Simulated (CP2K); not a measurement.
**CH6BIn (SMILES C[BH][InH2]): a chain of runs**

Aim: a structure relaxation (GFN1-xTB), then the harmonic vibrations of CH6BIn. 

The results are computed with CP2K 2026.2.

1 further run of the same task is left out (set aside as unsound or not needed).

### Step 1. The system as given

CH6BIn: 9 atoms, total charge 0, spin state singlet. SMILES: `C[BH][InH2]`. All atoms were displaced at random from a relaxed shape. The run starts from this shape.

Bond lengths: C1–B2 1.499 Å, B2–In3 2.354 Å, C1–H4 1.148 Å, C1–H5 1.024 Å, C1–H6 1.093 Å, B2–H7 1.214 Å, In3–H8 1.684 Å, In3–H9 1.797 Å. Some angles: C1–B2–In3 115.7°, C1–B2–H7 119.2°, In3–B2–H7 124.0°, B2–C1–H4 116.2°, B2–C1–H5 111.4°, B2–C1–H6 110.1°, B2–In3–H8 121.9°, B2–In3–H9 129.3°, H4–C1–H5 104.2°, H4–C1–H6 110.0°.

### Step 2. A geometry optimisation at GFN1-xTB (run 1)

molecule.inp

```
&GLOBAL
    PROJECT_NAME molecule
    RUN_TYPE GEO_OPT
    PRINT_LEVEL LOW
&END GLOBAL

&FORCE_EVAL
    METHOD QS
    &DFT
        ! Quickstep
        &QS
            METHOD XTB
            EPS_DEFAULT 1.0E-10
            &XTB
                GFN_TYPE 1
                CHECK_ATOMIC_CHARGES F
            &END XTB
        &END QS
        &POISSON
            PERIODIC NONE
            POISSON_SOLVER ANALYTIC
        &END POISSON
        ! SCF settings
        &SCF
            SCF_GUESS ATOMIC
            EPS_SCF 1.0E-07
            MAX_SCF 80
            ADDED_MOS 2
            &DIAGONALIZATION
                ALGORITHM STANDARD
            &END DIAGONALIZATION
            &MIXING
                METHOD BROYDEN_MIXING
                ALPHA 0.3
                NBUFFER 8
            &END MIXING
        &END SCF
        ! extra output
        &PRINT
            &MOMENTS
                PERIODIC F
                REFERENCE COM
                MAX_MOMENT 1
            &END MOMENTS
            &MULLIKEN OFF
            &END MULLIKEN
            &HIRSHFELD OFF
            &END HIRSHFELD
        &END PRINT
    &END DFT
    &SUBSYS
        ! vacuum box
        &CELL
            ABC 18.6 20.1 20.7
            PERIODIC NONE
        &END CELL
        &COORD
            C      8.867404    11.207462     8.513814
            B      8.844230    11.155145    10.012103
            In    10.026322     9.369579    10.988762
            H      8.019662    11.798032     8.014329
            H      9.722266    11.653170     8.168317
            H      8.910546    10.196142     8.102541
            H      8.418708    12.107837    10.631710
            H     10.439594     7.992163    10.113250
            H     10.580338     9.164133    12.685671
        &END COORD
    &END SUBSYS
&END FORCE_EVAL

! ionic moves
&MOTION
    &GEO_OPT
        OPTIMIZER BFGS
        MAX_ITER 100
        MAX_FORCE 1.0E-04
        RMS_FORCE 6.7E-05
    &END GEO_OPT
    ! extra output
    &PRINT
        &TRAJECTORY
            &EACH
                GEO_OPT 1
            &END EACH
        &END TRAJECTORY
        &FORCES ON
            &EACH
                GEO_OPT 1
            &END EACH
        &END FORCES
        &RESTART OFF
        &END RESTART
        &RESTART_HISTORY OFF
        &END RESTART_HISTORY
    &END PRINT
&END MOTION
```

Launch:

```console
$ OMP_NUM_THREADS=1 cp2k.psmp molecule.inp > molecule.out
```

Log:

```text
CP2K| version string:                                       CP2K version 2026.2
[...]
 GLOBAL| Method name                                                        CP2K
[...]
 GLOBAL| Run type                                                        GEO_OPT
[...]
                             - Atoms:                                          9
[...]
                             - Spherical basis functions:                     29
[...]
 Number of electrons:                                                         16
[...]
     1 NoMix/Diag. 0.30E+00    0.0     0.22793130        -8.2092537905 -8.21E+00
[...]
  *** SCF run converged in    42 steps ***
[...]
 ENERGY| Total FORCE_EVAL ( QS ) energy [hartree]             -8.217940957790702
[...]
 OPT| Step number                                                              0
[...]
 OPT| Total energy [hartree]                                       -8.2179409578
[...]
 OPT| Step number                                                             61
[...]
 OPT| Total energy [hartree]                                       -8.2330627519
[...]
 OPT| Step number                                                             62
[...]
 OPT| Total energy [hartree]                                       -8.2330629185
[...]
 ***                    GEOMETRY OPTIMIZATION COMPLETED                      ***
[...]
    17 Broy./Diag. 0.30E+00    0.0     9.5265E-09        -8.2330629211 -2.92E-08
  *** SCF run converged in    17 steps ***
[...]
 TB_DIPOLE| Moment [Debye]         -0.10632441       0.30125080      -0.32736879
 TB_DIPOLE| Derivative [a.u.]       0.00000000       0.00000000       0.00000000
 ENERGY| Total FORCE_EVAL ( QS ) energy [hartree]             -8.233062921149518
[...]
```

It took 2.9 s on 1 thread of Arm Neoverse V1, shared host.

Step by step:

```
step  energy from the first frame kept (eV)  largest force (eV/Å)
   1                                 0.0000                1.2461
   4                                -0.0569                0.1361
   7                                -0.0717                0.1224
  10                                -0.0853                0.1309
  13                                -0.0867                0.0135
  16                                -0.0873                0.0740
  19                                -0.0893                0.1114
  22                                -0.0935                0.1138
  25                                -0.0970                0.0472
  28                                -0.1012                0.0490
  31                                -0.1039                0.0483
  34                                -0.1067                0.0608
  37                                -0.1102                0.0823
  40                                -0.1146                0.0946
  43                                -0.1198                0.0764
  46                                -0.1247                0.0518
  49                                -0.1287                0.0324
  52                                -0.1315                0.0311
  55                                -0.1334                0.0287
  58                                -0.1343                0.0098
  61                                -0.1343                0.0054
  63                                -0.1343                0.0029
```

After the run. Bond lengths: C1–B2 1.578 Å, B2–In3 2.281 Å, C1–H4 1.092 Å, C1–H5 1.093 Å, C1–H6 1.089 Å, B2–H7 1.215 Å, In3–H8 1.751 Å, In3–H9 1.751 Å. Some angles: C1–B2–In3 128.0°, C1–B2–H7 110.7°, In3–B2–H7 121.3°, B2–C1–H4 110.3°, B2–C1–H5 108.6°, B2–C1–H6 115.3°, B2–In3–H8 123.0°, B2–In3–H9 123.0°, H4–C1–H5 105.7°, H4–C1–H6 108.4°.

### Step 3. The harmonic vibrations at GFN1-xTB (run 2)

qs.inp

```
&FORCE_EVAL
   METHOD QS
   &DFT
      CHARGE 0
      MULTIPLICITY 1
      &QS
         METHOD XTB
         EPS_DEFAULT 1.0E-10
         &XTB
            GFN_TYPE 1
            CHECK_ATOMIC_CHARGES F
         &END XTB
      &END QS
      &POISSON
         PERIODIC NONE
         POISSON_SOLVER ANALYTIC
      &END POISSON
      &SCF
         SCF_GUESS ATOMIC
         EPS_SCF 1.0E-08
         MAX_SCF 80
         ADDED_MOS 2
         &DIAGONALIZATION
            ALGORITHM STANDARD
         &END DIAGONALIZATION
         &MIXING
            METHOD BROYDEN_MIXING
            ALPHA 0.3
            NBUFFER 8
         &END MIXING
      &END SCF
      &PRINT
         &MOMENTS
            PERIODIC F
            REFERENCE COM
            MAX_MOMENT 1
         &END MOMENTS
         &MULLIKEN OFF
         &END MULLIKEN
         &HIRSHFELD OFF
         &END HIRSHFELD
      &END PRINT
   &END DFT
   &SUBSYS
      &CELL
         ABC [angstrom] 19.4 20.8 20.1
         PERIODIC NONE
      &END CELL
      &COORD
         C      8.984978    11.777980     8.623636
         B      8.814206    11.328758    10.127188
         In     9.887567     9.635768    11.216216
         H      8.012338    11.825622     8.129380
         H      9.375763    12.798776     8.606399
         H      9.646138    11.154936     8.023413
         H      8.003981    12.032902    10.697069
         H      9.263068     8.001224    11.290508
         H     11.396019     9.862042    12.076587
      &END COORD
   &END SUBSYS
&END FORCE_EVAL

&VIBRATIONAL_ANALYSIS
   DX 0.005
   INTENSITIES T
   NPROC_REP 1
   &PRINT
      &PROGRAM_RUN_INFO ON
      &END PROGRAM_RUN_INFO
   &END PRINT
&END VIBRATIONAL_ANALYSIS

&GLOBAL
   PROJECT qs
   RUN_TYPE VIBRATIONAL_ANALYSIS
   PRINT_LEVEL LOW
&END GLOBAL
```

Launch:

```console
$ OMP_NUM_THREADS=1 cp2k.psmp qs.inp > qs.out
```

Log:

```text
CP2K| version string:                                       CP2K version 2026.2
[...]
 GLOBAL| Method name                                                        CP2K
[...]
 GLOBAL| Run type                                           VIBRATIONAL_ANALYSIS
[...]
                             - Atoms:                                          9
[...]
                             - Spherical basis functions:                     29
[...]
  Dipole moment [Debye]
    X=   -0.01468443 Y=    0.00669439 Z=   -0.01869891     Total=     0.02470013
 VIB|
[...]
 VIB|Frequency (cm^-1) -2.2649578520E+01    8.6517390831E+01    1.5879283434E+02
 VIB|IR int (KM/Mole)   1.1723407047E+00    5.7220694028E-02    5.1530184351E+00
[...]
 VIB|Frequency (cm^-1)  1.5884598654E+03    1.6571995190E+03    2.3431612125E+03
 VIB|IR int (KM/Mole)   5.1254632331E+02    4.2549233929E+02    1.2137366700E+02
[...]
 VIB|Frequency (cm^-1)  3.0037327715E+03    3.0326593014E+03    3.0684932961E+03
 VIB|IR int (KM/Mole)   3.1822657393E-01    2.8891135776E+00    1.3005438755E+01
[...]
```

Run time: 2.6 s. Hardware: 1 thread of Arm Neoverse V1, shared host; peak memory 0.17 GiB.

### Step 4. Summary of results

```
                                                  quantity                 value
                  run 1, GFN1-xTB: total energy at the end           -8.23306 Eh
run 1, GFN1-xTB: dipole moment (from atomic charges alone)                0.46 D
                        run 1, GFN1-xTB: dispersion energy          -5.45 kJ/mol
               run 2, GFN1-xTB: lowest harmonic wavenumber  23i cm⁻¹ (imaginary)
              run 2, GFN1-xTB: highest harmonic wavenumber             3068 cm⁻¹
```

In words: The dipole (run 1, GFN1-xTB) comes from point charges on the atoms alone, without atomic dipoles, so it is partial. The optimisation (run 1, GFN1-xTB) took 62 steps and changed the energy by -0.411 eV. 1 mode is imaginary (lowest 23i cm⁻¹); so small a value may be numerical noise or a very soft motion.
